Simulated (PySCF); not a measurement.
# C3H8BFO: core binding energies at several levels of theory

Aim: compute the core binding energies of C3H8BFO (`[BH3-][O+]1CC[C@@H]1F`) at several levels, and see how far they spread and what each costs.

The runs use PySCF 2.14.0, with density-fitted response routines of our own; the level of theory stands in each step. All values are computed, except where a source is named. Atoms count from 0, in the outputs and in this text.

## (1) The starting structure

14 atoms, charge 0, multiplicity 1; geometry from: GFN2-xTB. The atoms were then displaced at random by about 0.01 Å, so the start is not that level's minimum.

Bonds of the start (Å): B0–O1 1.67, O1–C2 1.45, C2–C3 1.49, C3–C4 1.51, C4–F5 1.36, C4–O1 1.41, B0–H6 1.19, B0–H7 1.21, B0–H8 1.17, C2–H9 1.10, C2–H10 1.08, C3–H11 1.11, C3–H12 1.11, C4–H13 1.08.

## (2) Relaxing the molecule at PBE0-D3(BJ)/def2-SVP

What the job is given:

```
{"job": {"xc": "PBE0", "basis": "def2-SVP", "d3": "d3bj", "grid": 1, "shake": 0.01, "kind": "geom"}, "charge": 0, "multiplicity": 1}
B      1.888790    -0.291800     0.068520
O      0.357920     0.174170     0.553830
C     -0.383000     1.096060    -0.293310
C     -1.513360     0.131480    -0.352100
C     -0.653810    -0.807370     0.458030
F     -1.136820    -1.087250     1.702050
H      1.742890    -0.680430    -1.048610
H      2.497250     0.748850     0.131020
H      2.176300    -1.087690     0.871400
H     -0.531180     2.044070     0.239830
H      0.148810     1.258060    -1.219860
H     -2.428700     0.447190     0.199160
H     -1.843790    -0.222380    -1.345690
H     -0.328460    -1.738060     0.027970
```

Run with:

```sh
> OMP_NUM_THREADS=1 python probes_run.py task.json out
```

One launch serves the whole session: the jobs run in the order shown.

The program printed:

```text
step   0  E = -318.40047500  max force = 0.041309
step   1  E = -318.40594301  max force = 0.008571
step   2  E = -318.40617854  max force = 0.001688
step   3  E = -318.40620768  max force = 0.000912
step   4  E = -318.40623108  max force = 0.002070
step   5  E = -318.40625102  max force = 0.002524
step   6  E = -318.40626614  max force = 0.001632
step   7  E = -318.40627519  max force = 0.000612
step   8  E = -318.40627833  max force = 0.000371
optimisation converged
```

Run time: 61 s. Hardware: 1 thread of Arm Neoverse V1, shared host; peak memory 0.49 GiB.

Along the way:

```csv
step,energy from step 0 (eV),largest force component (eV/Å)
0,0.0000,2.1242
1,-0.1488,0.4407
2,-0.1552,0.0868
3,-0.1560,0.0469
4,-0.1566,0.1064
5,-0.1572,0.1298
6,-0.1576,0.0839
7,-0.1578,0.0315
8,-0.1579,0.0191
```

Close pairs (by a distance rule), those that changed most:

```csv
bond,before (Å),after (Å),change (Å)
B0–H8,1.166,1.219,+0.052
B0–O1,1.672,1.628,-0.044
C2–C3,1.487,1.528,+0.041
B0–H6,1.192,1.229,+0.037
C4–F5,1.364,1.335,-0.029
C4–H13,1.076,1.101,+0.026
O1–C4,1.413,1.433,+0.020
C2–H10,1.081,1.099,+0.018
```

The end geometry stands in the next job.

```csv
at the end point,value
point group (found at 0.08 Å tolerance),C1
"rotational constants (GHz, main isotopes)","4.963, 3.544, 2.353"
dipole moment (D),5.57
```

## (3) Core-electron binding energies: SCAN, X2C

What the job is given:

```
{"job": {"kind": "xps"}, "charge": 0, "multiplicity": 1}
B      2.581361     0.257337     0.141942
O      1.023419     0.586722     0.482359
C      0.252749     1.487776    -0.356806
C     -0.931260     0.523364    -0.306742
C      0.022166    -0.435191     0.395457
F     -0.346657    -0.841240     1.612056
H      2.543452    -0.125513    -1.025498
H      3.139136     1.328385     0.304001
H      2.863092    -0.608155     0.952069
H      0.147909     2.467881     0.125760
H      0.743793     1.583768    -1.334875
H     -1.744650     0.836686     0.360088
H     -1.332359     0.182950    -1.268462
H      0.412368    -1.292414    -0.175248
```

Method: delta-SCF UKS SCAN, pcX-2 on the ionised atom, pcseg-1 elsewhere, spin-free X2C.

The program printed:

```text
ground state, core basis on atom 0 (B), 155 functions
  cycle   1  E = -318.91605426  |g| = 5.96e-01
  cycle   2  E = -318.83311842  |g| = 9.15e-01
  cycle   3  E = -318.99235029  |g| = 1.34e-01
  cycle   4  E = -318.99581726  |g| = 4.18e-02
  cycle   5  E = -318.99613004  |g| = 1.78e-02
  cycle   6  E = -318.99618163  |g| = 6.54e-03
  cycle   7  E = -318.99618850  |g| = 1.85e-03
  cycle   8  E = -318.99618923  |g| = 5.85e-04
  cycle   9  E = -318.99618918  |g| = 4.78e-05
  E(ground) = -319.00437816 Eh
hole in B 1s of atom 0
  cycle   1  E = -311.43925265  |g| = 1.16e+00
  cycle   2  E = -310.62255407  |g| = 1.60e+00
  cycle   3  E = -311.79889718  |g| = 3.20e-01
  cycle   4  E = -311.83775858  |g| = 1.74e-01
  cycle   5  E = -311.84861462  |g| = 4.33e-02
  cycle   6  E = -311.84907755  |g| = 2.21e-02
  cycle   7  E = -311.84926094  |g| = 5.70e-03
  cycle   8  E = -311.84927358  |g| = 4.09e-03
  cycle   9  E = -311.84928029  |g| = 1.04e-03
  cycle  10  E = -311.84928106  |g| = 2.56e-04
  E(ion) = -311.85727745 Eh   <S^2> = 0.7698   hole on atom = 1.000   binding energy = 194.483 eV
ground state, core basis on atom 1 (O), 155 functions
  cycle   1  E = -319.03476540  |g| = 1.01e-01
  cycle   2  E = -319.03371597  |g| = 9.17e-02
  cycle   3  E = -319.03456360  |g| = 5.92e-02
  cycle   4  E = -319.03513873  |g| = 6.43e-03
  cycle   5  E = -319.03514501  |g| = 1.05e-03
  cycle   6  E = -319.03514431  |g| = 3.32e-04
  E(ground) = -319.03856540 Eh
hole in O 1s of atom 1
  cycle   1  E = -298.33792363  |g| = 2.24e+00
  cycle   2  E = -297.42115122  |g| = 2.49e+00
  cycle   3  E = -299.03449684  |g| = 6.32e-01
  cycle   4  E = -299.10354667  |g| = 4.46e-01
  cycle   5  E = -299.16533890  |g| = 9.76e-02
  cycle   6  E = -299.16846886  |g| = 2.06e-02
  cycle   7  E = -299.16866121  |g| = 7.05e-03
  cycle   8  E = -299.16868564  |g| = 1.57e-03
  cycle   9  E = -299.16868754  |g| = 6.22e-04
  cycle  10  E = -299.16868659  |g| = 2.48e-04
  E(ion) = -299.17416304 Eh   <S^2> = 0.7648   hole on atom = 1.000   binding energy = 540.538 eV
ground state, core basis on atom 2 (C), 155 functions
  cycle   1  E = -319.00655441  |g| = 1.04e-01
  cycle   2  E = -319.00266252  |g| = 1.71e-01
  cycle   3  E = -319.00781160  |g| = 2.12e-02
  cycle   4  E = -319.00788384  |g| = 9.04e-03
  cycle   5  E = -319.00789851  |g| = 1.81e-03
  cycle   6  E = -319.00789793  |g| = 3.24e-04
  E(ground) = -319.01326555 Eh
hole in C 1s of atom 2
  cycle   1  E = -307.66365549  |g| = 1.50e+00
  cycle   2  E = -305.04333825  |g| = 2.55e+00
  cycle   3  E = -307.96136035  |g| = 7.64e-01
  cycle   4  E = -308.14051627  |g| = 4.72e-01
  cycle   5  E = -308.21139133  |g| = 1.77e-01
  cycle   6  E = -308.22313836  |g| = 4.36e-02
  cycle   7  E = -308.22410249  |g| = 1.27e-02
  cycle   8  E = -308.22417483  |g| = 8.31e-03
  cycle   9  E = -308.22421405  |g| = 3.69e-03
  cycle  10  E = -308.22422790  |g| = 2.21e-03
  cycle  11  E = -308.22423198  |g| = 6.97e-04
  cycle  12  E = -308.22423314  |g| = 2.54e-04
  E(ion) = -308.22943922 Eh   <S^2> = 0.7843   hole on atom = 1.000   binding energy = 293.443 eV
ground state, core basis on atom 3 (C), 155 functions
  cycle   1  E = -319.00646449  |g| = 6.00e-02
  cycle   2  E = -319.00636279  |g| = 3.21e-02
  cycle   3  E = -319.00643390  |g| = 2.75e-02
  cycle   4  E = -319.00657870  |g| = 6.75e-03
  cycle   5  E = -319.00658779  |g| = 5.55e-04
  cycle   6  E = -319.00658959  |g| = 2.32e-04
  E(ground) = -319.01272557 Eh
hole in C 1s of atom 3
  cycle   1  E = -307.70865503  |g| = 1.51e+00
  cycle   2  E = -304.09802211  |g| = 2.79e+00
  cycle   3  E = -308.06435280  |g| = 5.81e-01
  cycle   4  E = -308.21620771  |g| = 3.47e-01
  cycle   5  E = -308.25873476  |g| = 1.55e-01
  cycle   6  E = -308.26702139  |g| = 4.73e-02
  cycle   7  E = -308.26789258  |g| = 1.32e-02
  cycle   8  E = -308.26795167  |g| = 8.28e-03
  cycle   9  E = -308.26798084  |g| = 2.81e-03
  cycle  10  E = -308.26798518  |g| = 1.16e-03
  cycle  11  E = -308.26798711  |g| = 3.05e-04
  E(ion) = -308.27394417 Eh   <S^2> = 0.7690   hole on atom = 1.000   binding energy = 292.217 eV
ground state, core basis on atom 4 (C), 155 functions
  cycle   1  E = -319.01238731  |g| = 6.03e-02
  cycle   2  E = -319.01230462  |g| = 3.17e-02
  cycle   3  E = -319.01233117  |g| = 3.08e-02
  cycle   4  E = -319.01249439  |g| = 4.66e-03
  cycle   5  E = -319.01249990  |g| = 9.38e-04
  cycle   6  E = -319.01249967  |g| = 3.76e-04
  E(ground) = -319.01769033 Eh
hole in C 1s of atom 4
  cycle   1  E = -307.59580178  |g| = 1.51e+00
  cycle   2  E = -301.41584256  |g| = 3.32e+00
  cycle   3  E = -307.74104272  |g| = 9.36e-01
  cycle   4  E = -308.04060219  |g| = 5.48e-01
  cycle   5  E = -308.13590415  |g| = 1.88e-01
  cycle   6  E = -308.14721051  |g| = 5.64e-02
  cycle   7  E = -308.14883423  |g| = 1.56e-02
  cycle   8  E = -308.14891762  |g| = 1.16e-02
  cycle   9  E = -308.14896927  |g| = 4.39e-03
  cycle  10  E = -308.14897912  |g| = 2.03e-03
  cycle  11  E = -308.14898382  |g| = 7.05e-04
  cycle  12  E = -308.14898469  |g| = 2.41e-04
  E(ion) = -308.15553660 Eh   <S^2> = 0.7822   hole on atom = 1.000   binding energy = 295.574 eV
ground state, core basis on atom 5 (F), 155 functions
  cycle   1  E = -319.04955948  |g| = 1.20e-01
  cycle   2  E = -319.04895960  |g| = 7.93e-02
  cycle   3  E = -319.04921726  |g| = 6.77e-02
  cycle   4  E = -319.04984851  |g| = 8.08e-03
  cycle   5  E = -319.04986075  |g| = 1.29e-03
  cycle   6  E = -319.04986209  |g| = 3.93e-04
  E(ground) = -319.05735243 Eh
hole in F 1s of atom 5
  cycle   1  E = -292.65952639  |g| = 2.58e+00
  cycle   2  E = -290.82158405  |g| = 2.60e+00
  cycle   3  E = -292.94255525  |g| = 1.05e+00
  cycle   4  E = -293.51979794  |g| = 2.84e-01
  cycle   5  E = -293.54076686  |g| = 1.18e-01
  cycle   6  E = -293.54432371  |g| = 7.09e-02
  cycle   7  E = -293.54615137  |g| = 1.06e-02
  cycle   8  E = -293.54619558  |g| = 3.51e-03
  cycle   9  E = -293.54620237  |g| = 7.09e-04
  cycle  10  E = -293.54620187  |g| = 3.26e-04
  E(ion) = -293.56083665 Eh   <S^2> = 0.7570   hole on atom = 1.000   binding energy = 693.796 eV
```

Run time: 54 s. Hardware: 1 thread of Arm Neoverse V1, shared host; peak memory 0.58 GiB.

The holes in one table. −ε is the ground-state orbital energy:

```csv
hole,stands for,environment,ΔSCF (eV),−ε (eV),⟨S²⟩
B1s on B0,B0,"boron bonded to O, 3 H",194.48,178.7,0.770
O1s on O1,O1,donor oxygen of a Lewis adduct,540.54,519.2,0.765
C1s on C2,C2,sp3 CH2 bonded to O,293.44,276.3,0.784
C1s on C3,C3,sp3 CH2 in a ring,292.22,275.1,0.769
C1s on C4,C4,sp3 CH bonded to F and O,295.57,278.3,0.782
F1s on F5,F5,fluorine on an sp3 carbon,693.80,667.7,0.757
```

## (4) Core-electron binding energies: B3LYP, X2C

Same as in step 3 but for these lines:

```diff
@@ -1,2 +1,2 @@
-{"job": {"kind": "xps"}, "charge": 0, "multiplicity": 1}
+{"job": {"kind": "xps", "xc": "B3LYP"}, "charge": 0, "multiplicity": 1}
 B      2.581361     0.257337     0.141942
```

With the program's defaults for keys left out, this is: delta-SCF UKS B3LYP, pcX-2 on the ionised atom, pcseg-1 elsewhere, spin-free X2C.

The program printed:

```text
ground state, core basis on atom 0 (B), 155 functions
  cycle   1  E = -319.05074748  |g| = 6.20e-01
  cycle   2  E = -318.98062270  |g| = 9.08e-01
  cycle   3  E = -319.13226789  |g| = 9.39e-02
  cycle   4  E = -319.13387099  |g| = 3.86e-02
  cycle   5  E = -319.13415458  |g| = 1.20e-02
  cycle   6  E = -319.13418006  |g| = 3.64e-03
  cycle   7  E = -319.13418224  |g| = 7.59e-04
  cycle   8  E = -319.13418308  |g| = 1.08e-04
  E(ground) = -319.13476010 Eh
hole in B 1s of atom 0
  cycle   1  E = -311.55959736  |g| = 1.17e+00
  cycle   2  E = -311.15947596  |g| = 1.35e+00
  cycle   3  E = -311.94271684  |g| = 2.60e-01
  cycle   4  E = -311.96586902  |g| = 1.57e-01
  cycle   5  E = -311.97502775  |g| = 4.11e-02
  cycle   6  E = -311.97559613  |g| = 1.35e-02
  cycle   7  E = -311.97567262  |g| = 1.78e-03
  cycle   8  E = -311.97567341  |g| = 1.43e-03
  cycle   9  E = -311.97567515  |g| = 4.05e-04
  E(ion) = -311.97628642 Eh   <S^2> = 0.7596   hole on atom = 1.000   binding energy = 194.792 eV
ground state, core basis on atom 1 (O), 155 functions
  cycle   1  E = -319.16841777  |g| = 7.00e-02
  cycle   2  E = -319.16809197  |g| = 5.49e-02
  cycle   3  E = -319.16841264  |g| = 3.58e-02
  cycle   4  E = -319.16861995  |g| = 3.55e-03
  cycle   5  E = -319.16862228  |g| = 4.47e-04
  E(ground) = -319.16863775 Eh
hole in O 1s of atom 1
  cycle   1  E = -298.48748184  |g| = 2.25e+00
  cycle   2  E = -297.81155885  |g| = 2.39e+00
  cycle   3  E = -299.24493863  |g| = 4.64e-01
  cycle   4  E = -299.28645922  |g| = 2.93e-01
  cycle   5  E = -299.31323956  |g| = 5.94e-02
  cycle   6  E = -299.31434085  |g| = 1.04e-02
  cycle   7  E = -299.31439282  |g| = 2.80e-03
  cycle   8  E = -299.31439601  |g| = 6.13e-04
  cycle   9  E = -299.31439624  |g| = 3.21e-04
  E(ion) = -299.31435764 Eh   <S^2> = 0.7582   hole on atom = 1.000   binding energy = 540.262 eV
ground state, core basis on atom 2 (C), 155 functions
  cycle   1  E = -319.14148331  |g| = 7.95e-02
  cycle   2  E = -319.13987784  |g| = 1.17e-01
  cycle   3  E = -319.14226965  |g| = 1.29e-02
  cycle   4  E = -319.14229381  |g| = 5.85e-03
  cycle   5  E = -319.14230116  |g| = 7.76e-04
  cycle   6  E = -319.14230079  |g| = 2.17e-04
  E(ground) = -319.14237978 Eh
hole in C 1s of atom 2
  cycle   1  E = -307.80081630  |g| = 1.51e+00
  cycle   2  E = -305.56618463  |g| = 2.46e+00
  cycle   3  E = -308.15426317  |g| = 6.67e-01
  cycle   4  E = -308.30008615  |g| = 3.85e-01
  cycle   5  E = -308.34788565  |g| = 1.31e-01
  cycle   6  E = -308.35431746  |g| = 2.65e-02
  cycle   7  E = -308.35469966  |g| = 5.56e-03
  cycle   8  E = -308.35471467  |g| = 3.04e-03
  cycle   9  E = -308.35472058  |g| = 1.20e-03
  cycle  10  E = -308.35472163  |g| = 6.44e-04
  cycle  11  E = -308.35472185  |g| = 1.99e-04
  E(ion) = -308.35476269 Eh   <S^2> = 0.7642   hole on atom = 1.000   binding energy = 293.546 eV
ground state, core basis on atom 3 (C), 155 functions
  cycle   1  E = -319.14129186  |g| = 4.26e-02
  cycle   2  E = -319.14128071  |g| = 1.66e-02
  cycle   3  E = -319.14129284  |g| = 1.47e-02
  cycle   4  E = -319.14133662  |g| = 2.25e-03
  cycle   5  E = -319.14133909  |g| = 3.38e-04
  E(ground) = -319.14153290 Eh
hole in C 1s of atom 3
  cycle   1  E = -307.84803573  |g| = 1.52e+00
  cycle   2  E = -306.78526686  |g| = 2.05e+00
  cycle   3  E = -308.33041827  |g| = 3.80e-01
  cycle   4  E = -308.37702645  |g| = 2.41e-01
  cycle   5  E = -308.39779068  |g| = 6.29e-02
  cycle   6  E = -308.39915145  |g| = 1.71e-02
  cycle   7  E = -308.39927632  |g| = 4.43e-03
  cycle   8  E = -308.39928450  |g| = 2.38e-03
  cycle   9  E = -308.39928721  |g| = 8.32e-04
  cycle  10  E = -308.39928832  |g| = 3.14e-04
  E(ion) = -308.39942687 Eh   <S^2> = 0.7601   hole on atom = 1.000   binding energy = 292.308 eV
ground state, core basis on atom 4 (C), 155 functions
  cycle   1  E = -319.14656240  |g| = 4.90e-02
  cycle   2  E = -319.14645500  |g| = 3.79e-02
  cycle   3  E = -319.14667324  |g| = 1.65e-02
  cycle   4  E = -319.14671714  |g| = 3.70e-03
  cycle   5  E = -319.14671946  |g| = 2.99e-04
  E(ground) = -319.14668791 Eh
hole in C 1s of atom 4
  cycle   1  E = -307.73311095  |g| = 1.51e+00
  cycle   2  E = -301.91996621  |g| = 3.33e+00
  cycle   3  E = -307.97415113  |g| = 8.09e-01
  cycle   4  E = -308.20676390  |g| = 4.59e-01
  cycle   5  E = -308.27331892  |g| = 1.46e-01
  cycle   6  E = -308.28035405  |g| = 3.89e-02
  cycle   7  E = -308.28110075  |g| = 1.05e-02
  cycle   8  E = -308.28114229  |g| = 5.80e-03
  cycle   9  E = -308.28115525  |g| = 1.95e-03
  cycle  10  E = -308.28115812  |g| = 8.24e-04
  cycle  11  E = -308.28115888  |g| = 2.38e-04
  E(ion) = -308.28107566 Eh   <S^2> = 0.7643   hole on atom = 1.000   binding energy = 295.668 eV
ground state, core basis on atom 5 (F), 155 functions
  cycle   1  E = -319.19020212  |g| = 8.58e-02
  cycle   2  E = -319.18987504  |g| = 6.24e-02
  cycle   3  E = -319.19022009  |g| = 3.83e-02
  cycle   4  E = -319.19042377  |g| = 3.41e-03
  cycle   5  E = -319.19042559  |g| = 8.43e-04
  cycle   6  E = -319.19042693  |g| = 1.16e-04
  E(ground) = -319.19051021 Eh
hole in F 1s of atom 5
  cycle   1  E = -292.81020838  |g| = 2.60e+00
  cycle   2  E = -291.10142144  |g| = 2.60e+00
  cycle   3  E = -293.20897641  |g| = 9.63e-01
  cycle   4  E = -293.68227728  |g| = 2.67e-01
  cycle   5  E = -293.70092624  |g| = 1.13e-01
  cycle   6  E = -293.70422518  |g| = 6.39e-02
  cycle   7  E = -293.70567238  |g| = 6.59e-03
  cycle   8  E = -293.70569151  |g| = 2.13e-03
  cycle   9  E = -293.70569425  |g| = 4.00e-04
  E(ion) = -293.70569138 Eh   <S^2> = 0.7548   hole on atom = 1.000   binding energy = 693.477 eV
```

Wall time 55 s (1 thread of Arm Neoverse V1, shared host); peak memory 0.69 GiB.

The holes in one table. −ε is the ground-state orbital energy:

```csv
hole,stands for,environment,ΔSCF (eV),−ε (eV),⟨S²⟩
B1s on B0,B0,"boron bonded to O, 3 H",194.79,182.4,0.760
O1s on O1,O1,donor oxygen of a Lewis adduct,540.26,523.4,0.758
C1s on C2,C2,sp3 CH2 bonded to O,293.55,279.7,0.764
C1s on C3,C3,sp3 CH2 in a ring,292.31,278.4,0.760
C1s on C4,C4,sp3 CH bonded to F and O,295.67,281.7,0.764
F1s on F5,F5,fluorine on an sp3 carbon,693.48,673.1,0.755
```

(Part 1 of 4 ends here.)
